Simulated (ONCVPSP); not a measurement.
# How the radius of the d waves shapes an ONCV potential for Sm

One potential is built and tested. Then the radius of the d waves is changed, to learn what it costs or gains.

Program: ONCVPSP 4.0.1. Reference atom: PBEsol, scalar-relativistic, spherical and spin-unpolarised. All values are calculated.

1 further run of the same task is left out (it didn't finish).

**1. Settings**

Typed settings, in words:

| Item | Value |
| --- | --- |
| element | samarium (Sm, Z = 62) |
| type | optimised norm-conserving Vanderbilt (ONCV) |
| frozen core | [Xe] |
| valence charge | 8 |
| reference configuration | 4f6 6s1 6p1 |
| partial waves | 6s: rc 3.85 bohr, ncon 4, nbas 7, qcut 1.6 1/bohr, 2 projectors, debl 1.9 Ha; 6p: rc 4.00 bohr, ncon 4, nbas 8, qcut 2.4 1/bohr, 2 projectors, debl 2.5 Ha; d scattering state at 0.1 Ha: rc 2.76 bohr, ncon 4, nbas 7, qcut 3.3 1/bohr, 3 projectors, debl 1.4 Ha; 4f: rc 0.85 bohr, ncon 4, nbas 9, qcut 23.6 1/bohr, 1 projector |
| local potential | polynomial inside 0.55 bohr (lpopt 5, dvloc0 -1 Ha) |
| core correction | Teter function fitted to the true core (icmod 2), fcfact 0.75 |

**2. The first potential**

Sm.dat reads:

```
# ATOM AND REFERENCE CONFIGURATION
# atsym  z   nc   nv     iexc    psfile
  Sm 62.00   11    3  -116133      upf
#
#   n    l    f
    1    0    2.00
    2    0    2.00
    2    1    6.00
    3    0    2.00
    3    1    6.00
    3    2   10.00
    4    0    2.00
    4    1    6.00
    4    2   10.00
    5    0    2.00
    5    1    6.00
    4    3    6.00
    6    0    1.00
    6    1    1.00
#
# PSEUDOPOTENTIAL AND OPTIMIZATION
# lmax
    3
#
#   l,   rc,      ep,       ncon, nbas, qcut
    0    3.85    0.00    4    7    1.60
    1    4.00    0.00    4    8    2.40
    2    2.76    0.10    4    7    3.30
    3    0.85    0.00    4    9   23.60
#
# LOCAL POTENTIAL
# lloc, lpopt,  rc(5),   dvloc0
    4    5    0.55   -1.00
#
# VANDERBILT-KLEINMAN-BYLANDER PROJECTORs
# l, nproj, debl
    0    2    1.90
    1    2    2.50
    2    3    1.40
    3    1    0.40
#
# MODEL CORE CHARGE
# icmod, fcfact, rcfact
    2    0.75    1.00
#
# LOG DERIVATIVE ANALYSIS
# epsh1, epsh2, depsh
   -2.00    5.00    0.02
#
# OUTPUT GRID
# rlmax, drl
    6.00    0.01
#
# TEST CONFIGURATIONS
# ncnf
    4
# nvcnf
#   n    l    f
    3
    4    3    6.00
    6    0    2.00
    6    1    0.00
#
    3
    4    3    6.00
    6    0    1.00
    6    1    0.00
#
    3
    4    3    6.00
    6    0    0.00
    6    1    0.00
#
    3
    4    3    6.00
    6    0    0.00
    6    1    2.00
#
```

On the command line:

```console
$ oncvpsp.x < Sm.dat > Sm.out
```

The output, Sm.out (without the consistency checks and plot data):

```text
ONCVPSP  (Optimized Norm-Conservinng Vanderbilt PSeudopotential)
scalar-relativistic version 4.0.1

#   n    l    f        energy (Ha)
    1    0    2.00    -1.7147778E+03
    2    0    2.00    -2.8026112E+02
    2    1    6.00    -2.5003216E+02
    3    0    2.00    -6.1431468E+01
    3    1    6.00    -5.1983296E+01
    3    2   10.00    -3.9188472E+01
    4    0    2.00    -1.2235169E+01
    4    1    6.00    -9.1302280E+00
    4    2   10.00    -4.7758914E+00
    5    0    2.00    -1.6400978E+00
    5    1    6.00    -9.0254982E-01
    4    3    6.00    -1.3915442E-01
    6    0    1.00    -1.5806328E-01
    6    1    1.00    -6.5549973E-02

Reference configufation results
  iterations    34
  all-electron total energy (Ha)   -1.04234446D+04

Begin loop to  construct optimized pseudo wave functions
and semi-local pseudopoentials for all angular momenta

   Wellstate for l =  0  n =  9
     eigenvalue =   1.7419
     asymptotic potential =   2.2419
     half-point radius =  6.6703

Calculating optimized projector #   1

 for l=   0

    Fraction of norm inside rc  0.443104
    Optimizing pswf for qcut=   1.60 a_B^-1,  ecut=   1.28 Ha
    Residual kinetic energy error=  1.98D-03 Ha

    Energy error per electron        Cutoff
         Ha          eV             Ha
         0.01000     0.27211        0.68
         0.00100     0.02721        1.88
         0.00010     0.00272        6.66
         0.00001     0.00027        8.59

Calculating optimized projector #   2

 for l=   0

    Fraction of norm inside rc  0.231738
    Optimizing pswf for qcut=   1.60 a_B^-1,  ecut=   1.28 Ha
    Residual kinetic energy error=  3.30D-01 Ha

    Energy error per electron        Cutoff
         Ha          eV             Ha
         0.01000     0.27211        7.81
         0.00100     0.02721       10.78
         0.00010     0.00272       12.45
         0.00001     0.00027       16.14

   Wellstate for l =  1  n = 10
     eigenvalue =   2.4345
     asymptotic potential =   2.9345
     half-point radius =  7.2701

Calculating optimized projector #   1

 for l=   1

    Fraction of norm inside rc  0.194043
    Optimizing pswf for qcut=   2.40 a_B^-1,  ecut=   2.88 Ha
    Residual kinetic energy error=  5.38D-06 Ha

    Energy error per electron        Cutoff
         Ha          eV             Ha
         0.01000     0.27211        0.27
         0.00100     0.02721        0.97
         0.00010     0.00272        1.59
         0.00001     0.00027        2.54

Calculating optimized projector #   2

 for l=   1

    Fraction of norm inside rc  0.189168
    Optimizing pswf for qcut=   2.40 a_B^-1,  ecut=   2.88 Ha
    Residual kinetic energy error=  1.32D-01 Ha

    Energy error per electron        Cutoff
         Ha          eV             Ha
         0.01000     0.27211        8.66
         0.00100     0.02721       15.82
         0.00010     0.00272       18.25
         0.00001     0.00027       24.26

WARNING wellstate: moderately localized bound state found for n= 5 l=  2
WARNING scattering state with energy  0.05000000
WARNING will be used for the first projector

   Wellstate for l =  2  n =  6
     eigenvalue =   0.0500
     asymptotic potential =   0.5500
     half-point radius = 19.1570

   Wellstate for l =  2  n =  7
     eigenvalue =   1.4500
     asymptotic potential =   1.9500
     half-point radius =  4.9864

   Wellstate for l =  2  n =  8
     eigenvalue =   2.8500
     asymptotic potential =   3.3500
     half-point radius =  4.7868

Calculating optimized projector #   1

 for l=   2

    Fraction of norm inside rc  0.098159
    Optimizing pswf for qcut=   3.29 a_B^-1,  ecut=   5.42 Ha
    Residual kinetic energy error=  8.17D-04 Ha

    Energy error per electron        Cutoff
         Ha          eV             Ha
         0.01000     0.27211        3.44
         0.00100     0.02721        5.32
         0.00010     0.00272       15.75
         0.00001     0.00027       21.89

Calculating optimized projector #   2

 for l=   2

    Fraction of norm inside rc  0.193959
    Optimizing pswf for qcut=   3.29 a_B^-1,  ecut=   5.42 Ha
    Residual kinetic energy error=  1.93D-02 Ha

    Energy error per electron        Cutoff
         Ha          eV             Ha
         0.01000     0.27211        6.01
         0.00100     0.02721       10.45
         0.00010     0.00272       20.98
         0.00001     0.00027       25.96

Calculating optimized projector #   3

 for l=   2

    Fraction of norm inside rc  0.199494
    Optimizing pswf for qcut=   3.29 a_B^-1,  ecut=   5.42 Ha
    Residual kinetic energy error=  1.13D-01 Ha

    Energy error per electron        Cutoff
         Ha          eV             Ha
         0.01000     0.27211        7.07
         0.00100     0.02721       10.01
         0.00010     0.00272       24.00
         0.00001     0.00027       38.03

Calculating optimized projector #   1

 for l=   3

    Fraction of norm inside rc  0.503690
    Optimizing pswf for qcut=  23.61 a_B^-1,  ecut= 278.80 Ha
    Residual kinetic energy error=  3.58D-05 Ha

    Energy error per electron        Cutoff
         Ha          eV             Ha
         0.01000     0.27211      162.29
         0.00100     0.02721      192.62
         0.00010     0.00272      221.80

Construct Vanderbilt / Kleinmman-Bylander projectors

B matrix Hermiticity error, ll=   0
   1   2    4.6160E-05

  Orthonormal projector coefficients  1.9337E+01  9.1273E-01

B matrix Hermiticity error, ll=   1
   1   2   -2.8795E-05

  Orthonormal projector coefficients  9.0147E+00  5.5323E-01

B matrix Hermiticity error, ll=   2
   1   2    3.5042E-05
   1   3   -5.2193E-05
   2   3    9.4317E-05

  Orthonormal projector coefficients -6.5957E+00  5.8282E+00 -1.9055E+00

Model core correction analysis
  based on d2Exc/dn_idn_j

d2excae - all-electron derivatives

   -1.790077D-02   -1.762102D-03   -7.190891D-04
   -1.761567D-03   -2.881728D-02   -2.085537D-02
   -7.190094D-04   -2.084669D-02   -2.520428D-02

d2excps - pseudofunction derivatives with no core correction

   -5.904125D-02   -2.666022D-03   -7.090023D-04
   -2.664984D-03   -3.211260D-02   -2.163942D-02
   -7.091966D-04   -2.164230D-02   -2.485560D-02

rms 2nd derivative error    1.376954E-02

amplitude prefactor, scale prefactor
   33.1737    1.0082

d2excps - pseudofunction derivatives with core correction

   -5.218503D-02   -1.650848D-03   -4.722835D-04
   -1.649955D-03   -2.973955D-02   -2.165071D-02
   -4.721794D-04   -2.164431D-02   -2.550130D-02

rms 2nd derivative error    1.143952E-02

Pseudoatom total energy  -20.097150

Diagnostic tests using Vanderbilt-Kleinman-Bylander pseudopotentials
  1 or more projectors used as specified by nproj input data

   l    rcore       rmatch      e in        delta e   norm test  slope test

   0   3.8526909   3.9696670  -0.1580633  -0.0000002   1.0000049   1.0000097
   0   3.8526909   3.9696670   1.7419367   0.0000088   1.0000059   1.0000059

   1   4.0174459   4.1394242  -0.0655500   0.0000001   1.0000043   1.0000029
   1   4.0174459   4.1394242   2.4344500   0.0000014   1.0000647   1.0000647

   2   2.7725235   2.8567033   0.0500000  -0.0000003   1.0000686   1.0000686
   2   2.7725235   2.8567033   1.4500000   0.0000146   1.0001544   1.0001544
   2   2.7725235   2.8567033   2.8500000   0.0000096   1.0002174   1.0002174

   3   0.8532436   0.8791499  -0.1391544   0.0001985   1.0000649   0.9999020

 Testing for bound ghosts
   n   l    E NL Schr. Eq   E Basis Diag.   E Cutoff

       0                      -43.759194     12.59  WARNING - GHOST(-)
       0                       -8.197299     12.59  WARNING - GHOST(-)
   1   0       -0.158063       -0.157768     12.59

       1                      -25.888405     18.59  WARNING - GHOST(-)
       1                       -1.749562     18.59  WARNING - GHOST(-)
   2   1       -0.065550       -0.063082     18.59

       2                      -12.987957     45.04  WARNING - GHOST(-)
   3   2       -0.097707       -0.094813     45.04

   4   3       -0.138956       -0.093630    532.88

 Testing for highly-localized positive-energy ghosts
       l    <radius>/rc     E Basis Diag.   E Cutoff

       0        0.495512        1.366599     12.59  WARNING - GHOST(+)

       1        0.893682        3.000222     18.59  WARNING - GHOST(+)

Test configuration 0

   n   l     f        eae           eps        diff
   1   0  2.0000-1714.77781988
   2   0  2.0000 -280.26111762
   2   1  6.0000 -250.03216251
   3   0  2.0000  -61.43146811
   3   1  6.0000  -51.98329598
   3   2 10.0000  -39.18847186
   4   0  2.0000  -12.23516905
   4   1  6.0000   -9.13022802
   4   2 10.0000   -4.77589135
   5   0  2.0000   -1.64009785
   5   1  6.0000   -0.90254982
   4   3  6.0000   -0.13915442   -0.13895587    1.99D-04
   6   0  1.0000   -0.15806328   -0.15806343   -1.56D-07
   6   1  1.0000   -0.06554997   -0.06554989    8.72D-08

    Total energies and differences
      AE_ref= -1.04234446D+04  AE_tst= -1.04234446D+04  dif=  0.00D+00
      PS_ref= -2.00971500D+01  PS_tst= -2.00971500D+01  dif=  2.84D-14
      PSP excitation error= -2.84D-14

Test configuration 1

   n   l     f        eae           eps        diff
   1   0  2.0000-1714.73071698
   2   0  2.0000 -280.21450617
   2   1  6.0000 -249.98550770
   3   0  2.0000  -61.38553954
   3   1  6.0000  -51.93735562
   3   2 10.0000  -39.14245776
   4   0  2.0000  -12.18882821
   4   1  6.0000   -9.08376851
   4   2 10.0000   -4.72923595
   5   0  2.0000   -1.59124531
   5   1  6.0000   -0.85427839
   4   3  6.0000   -0.09220479   -0.08957184    2.63D-03
   6   0  2.0000   -0.13233109   -0.13223582    9.53D-05

    Total energies and differences
      AE_ref= -1.04234446D+04  AE_tst= -1.04235353D+04  dif= -9.07D-02
      PS_ref= -2.00971500D+01  PS_tst= -2.01873650D+01  dif= -9.02D-02
      PSP excitation error= -4.97D-04

Test configuration 2

   n   l     f        eae           eps        diff
   1   0  2.0000-1714.95616508
   2   0  2.0000 -280.43888387
   2   1  6.0000 -250.21002372
   3   0  2.0000  -61.60855390
   3   1  6.0000  -52.16039869
   3   2 10.0000  -39.36562733
   4   0  2.0000  -12.41236731
   4   1  6.0000   -9.30750280
   4   2 10.0000   -4.95328144
   5   0  2.0000   -1.81823721
   5   1  6.0000   -1.08067787
   4   3  6.0000   -0.31664111   -0.31314858    3.49D-03
   6   0  1.0000   -0.30927847   -0.30882105    4.57D-04

    Total energies and differences
      AE_ref= -1.04234446D+04  AE_tst= -1.04233158D+04  dif=  1.29D-01
      PS_ref= -2.00971500D+01  PS_tst= -1.99683794D+01  dif=  1.29D-01
      PSP excitation error=  6.87D-05

Test configuration 3

   n   l     f        eae           eps        diff
   1   0  2.0000-1715.22033636
   2   0  2.0000 -280.70129655
   2   1  6.0000 -250.47262991
   3   0  2.0000  -61.86891563
   3   1  6.0000  -52.42080051
   3   2 10.0000  -39.62621867
   4   0  2.0000  -12.67341177
   4   1  6.0000   -9.56881002
   4   2 10.0000   -5.21499389
   5   0  2.0000   -2.08300635
   5   1  6.0000   -1.34324387
   4   3  6.0000   -0.57832354   -0.57747133    8.52D-04

    Total energies and differences
      AE_ref= -1.04234446D+04  AE_tst= -1.04229120D+04  dif=  5.33D-01
      PS_ref= -2.00971500D+01  PS_tst= -1.95642732D+01  dif=  5.33D-01
      PSP excitation error= -2.26D-04

Test configuration 4

   n   l     f        eae           eps        diff
   1   0  2.0000-1714.82141889
   2   0  2.0000 -280.30421832
   2   1  6.0000 -250.07529754
   3   0  2.0000  -61.47390843
   3   1  6.0000  -52.02574662
   3   2 10.0000  -39.23099537
   4   0  2.0000  -12.27802072
   4   1  6.0000   -9.17319368
   4   2 10.0000   -4.81904409
   5   0  2.0000   -1.68524937
   5   1  6.0000   -0.94688971
   4   3  6.0000   -0.18250811   -0.18656049   -4.05D-03
   6   1  2.0000   -0.08253566   -0.08233414    2.02D-04

    Total energies and differences
      AE_ref= -1.04234446D+04  AE_tst= -1.04233500D+04  dif=  9.46D-02
      PS_ref= -2.00971500D+01  PS_tst= -2.00021582D+01  dif=  9.50D-02
      PSP excitation error= -3.74D-04
```

It took 22 s on 1 thread, shared host.

The projector energies used in the d channel were 0.050, 1.450, 2.850 Ha; the program set a typed value aside.

All-electron and pseudo partial waves u(r) = r·R(r), from the program's wave files:

| r (bohr) | 6p AE | 6p PS | 6s AE | 6s PS |
| --- | --- | --- | --- | --- |
| 0.200 | -0.0703 | 0.0008 | -0.1051 | 0.0114 |
| 0.400 | 0.0903 | 0.0035 | 0.1396 | 0.0253 |
| 0.600 | 0.0733 | 0.0082 | 0.0715 | 0.0435 |
| 0.800 | -0.0495 | 0.0155 | -0.1299 | 0.0666 |
| 1.000 | -0.1470 | 0.0257 | -0.2431 | 0.0937 |
| 1.200 | -0.1877 | 0.0391 | -0.2440 | 0.1238 |
| 1.400 | -0.1799 | 0.0558 | -0.1692 | 0.1564 |
| 1.600 | -0.1397 | 0.0761 | -0.0575 | 0.1917 |
| 1.800 | -0.0813 | 0.1002 | 0.0639 | 0.2307 |
| 2.000 | -0.0150 | 0.1279 | 0.1788 | 0.2742 |
| 2.200 | 0.0526 | 0.1588 | 0.2791 | 0.3221 |
| 2.400 | 0.1175 | 0.1920 | 0.3617 | 0.3726 |
| 2.600 | 0.1775 | 0.2264 | 0.4266 | 0.4223 |
| 2.800 | 0.2314 | 0.2611 | 0.4752 | 0.4671 |
| 3.000 | 0.2791 | 0.2953 | 0.5095 | 0.5033 |
| 3.200 | 0.3207 | 0.3282 | 0.5318 | 0.5288 |
| 3.400 | 0.3564 | 0.3591 | 0.5441 | 0.5433 |
| 3.600 | 0.3866 | 0.3872 | 0.5482 | 0.5481 |
| 3.800 | 0.4113 | 0.4114 | 0.5453 | 0.5453 |
| 4.000 | 0.4310 | 0.4310 | 0.5366 | 0.5366 |
| 4.200 | 0.4459 | 0.4459 | 0.5233 | 0.5233 |
| 4.400 | 0.4564 | 0.4564 | 0.5063 | 0.5063 |
| 4.600 | 0.4629 | 0.4629 | 0.4865 | 0.4865 |
| 4.800 | 0.4658 | 0.4658 | 0.4648 | 0.4648 |
| 5.000 | 0.4656 | 0.4656 | 0.4416 | 0.4416 |
| 5.200 | 0.4624 | 0.4624 | 0.4176 | 0.4176 |

Densities times 4π (e/bohr³); a dash where the program caps the true core:

```
r (bohr)  pseudo valence  true core  model core
   0.200           4.091          –       1.816
   0.600           17.66      104.1       1.618
   1.000           4.026      11.22       1.281
   1.400           1.032      3.825      0.8968
   1.800          0.3183      1.483      0.5496
   2.200           0.126     0.4964      0.2906
   2.600         0.07049     0.1545      0.1294
   3.000         0.05248    0.04689     0.04669
   3.400         0.04303    0.01422     0.01266
   3.800         0.03524   0.004353    0.002172
   4.200         0.02822   0.001343   0.0001222
   4.600         0.02203   0.000417   1.272e-05
   5.000         0.01684  0.0001302    3.81e-05
```

**3. Transferability, from the output's test configurations**

4 tests are set aside: for configurations with 4f electrons this program's all-electron energy can differ from that of ld1.x by tens of meV, so the printed difference can't be read as the potential's error alone.

**4. Scattering by logarithmic derivatives**

Taken from the files of the generation run. The phase is arctan(r·R′/R) of the radial function R, unwrapped, with energies in Ha. A pole is an energy at which the radial function vanishes at the test radius. The pseudo phase is shifted by a multiple of π to meet the all-electron one at the reference energy. Levels narrower than the energy grid can be missing from the poles. Where the grid stepped over a known ghost or core level, its pole and its step of π were put in at the level's energy. The last column is the largest difference on the grid between −0.5 and +0.5 Ha.

| channel | radius (bohr) | reference (Ha) | poles AE | poles PS | window around the reference with phases within 0.05 rad (Ha) | largest difference near zero (rad) |
| --- | --- | --- | --- | --- | --- | --- |
| s | 3.90 | -0.16 | -1.63, 0.30, 2.34 | 0.29, 1.37, 2.39 | -1.6 to 0.7 | 0.010 |
| p | 4.07 | -0.07 | -0.89, 0.58, 2.52 | -1.75, 0.51, 2.51, 3.22 | -0.8 to 0.7 | 0.023 |
| d | 2.81 | 0.05 | 0.41, 3.52 | 0.41, 3.52 | the whole range | 0.000 |
| f | 0.86 | -0.14 | 3.90 | 3.99 | the whole range | 0.000 |

Phases (rad) along the scan:

| E (Ha) | p AE | p PS | d AE | d PS |
| --- | --- | --- | --- | --- |
| -1.98 | 1.421 | 1.421 | 1.340 | 1.340 |
| -1.62 | 1.399 | -1.740 | 1.304 | 1.304 |
| -1.26 | 1.364 | -1.771 | 1.247 | 1.247 |
| -0.90 | -1.490 | -1.824 | 1.135 | 1.135 |
| -0.54 | -1.931 | -1.948 | 0.793 | 0.793 |
| -0.18 | -2.587 | -2.595 | -0.725 | -0.725 |
| 0.18 | -4.417 | -4.431 | -1.430 | -1.430 |
| 0.54 | -4.694 | -4.729 | -1.633 | -1.633 |
| 0.90 | -4.851 | -4.971 | -1.797 | -1.797 |
| 1.26 | -5.431 | -6.916 | -2.123 | -2.123 |
| 1.62 | -7.556 | -7.654 | -3.464 | -3.464 |
| 1.98 | -7.756 | -7.770 | -4.314 | -4.315 |
| 2.34 | -7.828 | -7.829 | -4.516 | -4.516 |
| 2.70 | -7.879 | -7.893 | -4.606 | -4.606 |
| 3.06 | -7.941 | -10.950 | -4.660 | -4.660 |
| 3.42 | -8.089 | -11.025 | -4.702 | -4.702 |
| 3.78 | -10.062 | -11.073 | -4.739 | -4.739 |
| 4.14 | -10.825 | -11.154 | -4.778 | -4.779 |
| 4.50 | -10.920 | -11.523 | -4.829 | -4.832 |
| 4.86 | -10.962 | -13.775 | -4.912 | -4.930 |

**5. Plane-wave cutoff and ghosts**

From the same output: the cutoffs (Ha) at which the residual kinetic energy of the hardest occupied pseudo-wave falls to 1 and 0.1 mHa per electron are 193 Ha and 222 Ha.

The program's own ghost test: GHOST(-) flagged for s at -1190.7 eV, s at -223.1 eV, p at -704.5 eV, p at -47.6 eV, d at -353.4 eV; GHOST(+) flagged for s at 37.2 eV, p at 81.6 eV.

Cutoff (Ha) at which the first wave of each channel reaches a given error (Ha per electron):

```csv
error,s,p,d,f
1.0e-02,0.7,0.3,3.4,162.3
3.2e-03,1.1,0.4,4.4,178.3
1.0e-03,1.9,1.0,5.3,192.6
3.2e-04,4.7,1.3,7.3,206.8
1.0e-04,6.7,1.6,15.8,221.8
3.2e-05,7.6,1.9,19.8,400.0
```

[end of part 1 of 3]
